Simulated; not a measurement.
# LuAs: a single-point run

Wanted: a converged single-point run for LuAs, and a check of what comes out. The structure is shown as the input types it. The cell is built on a prototype (CsCl type) and needn't be the phase found in nature.

Program: an electronic-structure code. Level of theory: density functional or hybrid calculation with the settings of its input, plane waves (as first typed). These are calculated values, not measurements.

3 further runs of the same task are left out: 1 for a known fault of the program, 2 that didn't finish.

## 1. The structure to begin with

Symmetry: Pm-3m, No. 221, cubic system. Conventional cell: a = 3.495 Å, b = 3.495 Å, c = 3.495 Å, α = 90.00°, β = 90.00°, γ = 90.00°. Lu (site symmetry m-3m) has 8 As at 3.03 Å as nearest neighbours. As (site symmetry m-3m) has 8 Lu at 3.03 Å as nearest neighbours.

The input asks for a charge of +0.1 e on the cell.

Coordinates:

```xyz
2
Lattice="3.4948 0.0000 0.0000 0.0000 3.4948 0.0000 0.0000 0.0000 3.4948" Properties=species:S:1:pos:R:3 pbc="T T T"
Lu    0.0000    0.0000    0.0000
As    1.7474    1.7474    1.7474
```

## 2. The run

Input file input.yaml:

```yaml
crystal:
  lattice:
    - [3.4948490998, 0.0, 0.0]
    - [0.0, 3.4948490998, 0.0]
    - [0.0, 0.0, 3.4948490998]
  atoms:
    - { symbol: Lu, position: [0.0, 0.0, 0.0] }
    - { symbol: As, position: [0.5, 0.5, 0.5] }
kpoints:
  mp_grid: { grid: [6, 6, 6] }
hamiltonian:
  xc: pbe
scf:
  occupations: { method: fermi_dirac, width: 0.02 }
  n_extra_bands: 4
  max_iter: 90
output:
  forces: true
  stress: true
  eigenvalues: true
total_charge: 0.1
```

The run is started by

```sh
dft run input.yaml --threads 4 --pin off --max-ram 3686MiB --backend cpu --events-out ev --progress --plain --runs-dir out
```

What happens when this is run?

This run ends as converged. Convergence says nothing about whether the input makes sense.

In the input, total_charge is 0.1. With this charge the calculation describes a differently charged system.

To check: delete total_charge (the default then holds).

Timing: of two timed runs behind this (inputs of 2 atoms), the shorter took 5.6 s of wall time and the longer 6 s, on 4 threads (processor not recorded). For example: PBE single point, 5.6 s. The program was a development build.
